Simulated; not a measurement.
# CsTlS: the cost of one run

Computed with an electronic-structure code (DFT PBE, scalar-relativistic, plane waves, PAW, unless a step's input says otherwise).

1 further run of the same task is left out (set aside as unsound or not needed). Runs told in other sessions of the task aren't counted.

**1. The structure to begin with**

It takes space group P-6m2 (No. 187, hexagonal). The conventional cell has a = 5.556 Å, b = 5.556 Å, c = 4.392 Å, α = 90.00°, β = 90.00°, γ = 120.00°. Cs (site symmetry -6m2) has 3 S at 3.21 Å in its first shell of neighbours. Around Tl (site symmetry -6m2) lie 6 Cs at 3.89 Å and 6 S at 3.89 Å and 2 Tl at 4.39 Å. S (site symmetry -6m2) has 3 Cs at 3.21 Å and 6 Tl at 3.89 Å in its first shell of neighbours.

Structure file:

```
Cs Tl S
1.0
     5.55568    0.00000    0.00000
    -2.77784    4.81136    0.00000
     0.00000    0.00000    4.39236
Cs Tl S
1 1 1
Direct
  0.00000 0.00000 0.50000
  0.33333 0.66667 0.00000
  0.66667 0.33333 0.50000
```

It is the end of an earlier relaxation with the same method, from a database cell with other species swapped in; it is a trial structure. At a tolerance of 0.02 Å it has space group P-6m2 (No. 187); it has 39.14 Å³/atom, an uncorrected energy of -0.25 eV/atom over the elements.

**2. Bands, states and charges**

Contents of input.yaml:

```yaml
crystal:
  lattice:
    - [5.5556758916, 0.0, 0.0]
    - [-2.7778379458, 4.8113564574, 0.0]
    - [0.0, 0.0, 4.3923602945]
  atoms:
    - { symbol: Cs, position: [0.0, 0.0, 0.5] }
    - { symbol: Tl, position: [0.3333333333, 0.6666666667, 0.0] }
    - { symbol: S, position: [0.6666666667, 0.3333333333, 0.5] }
basis:
  ecutwfc: 420
kpoints:
  mp_grid: { grid: [6, 6, 8] }
  band_path:
    path:
      - [[0.0, 0.0, 0.0], [0.5, 0.0, 0.0], [0.33333333, 0.33333333, 0.0], [0.0, 0.0, 0.0], [0.0, 0.0, 0.5], [0.5, 0.0, 0.5], [0.33333333, 0.33333333, 0.5], [0.0, 0.0, 0.5]]
      - [[0.5, 0.0, 0.5], [0.5, 0.0, 0.0]]
      - [[0.33333333, 0.33333333, 0.5], [0.33333333, 0.33333333, 0.0]]
    npoints: 14
hamiltonian:
  xc: pbe
scf:
  occupations: { method: gaussian, width: 0.02 }
  n_extra_bands: 7
output:
  forces: true
  stress: true
  eigenvalues: true
  populations: true
  dos: { projected: true, de: 0.02, nscf_kmesh: { grid: [9, 9, 12] } }
  bader: true
  write_density: true
  write_potential: true
  elf: true
  volumetric_format: npy
```

Run with:

```sh
$ dft run input.yaml --threads 1 --pin off --max-ram 2560MiB --backend cpu --events-out ev --progress --plain --runs-dir out
```

Q: Estimate wall time and peak memory on 1 thread of AMD EPYC 9R45 (Zen 5), shared host.

About 20 s, with a peak of 0.53 GiB.
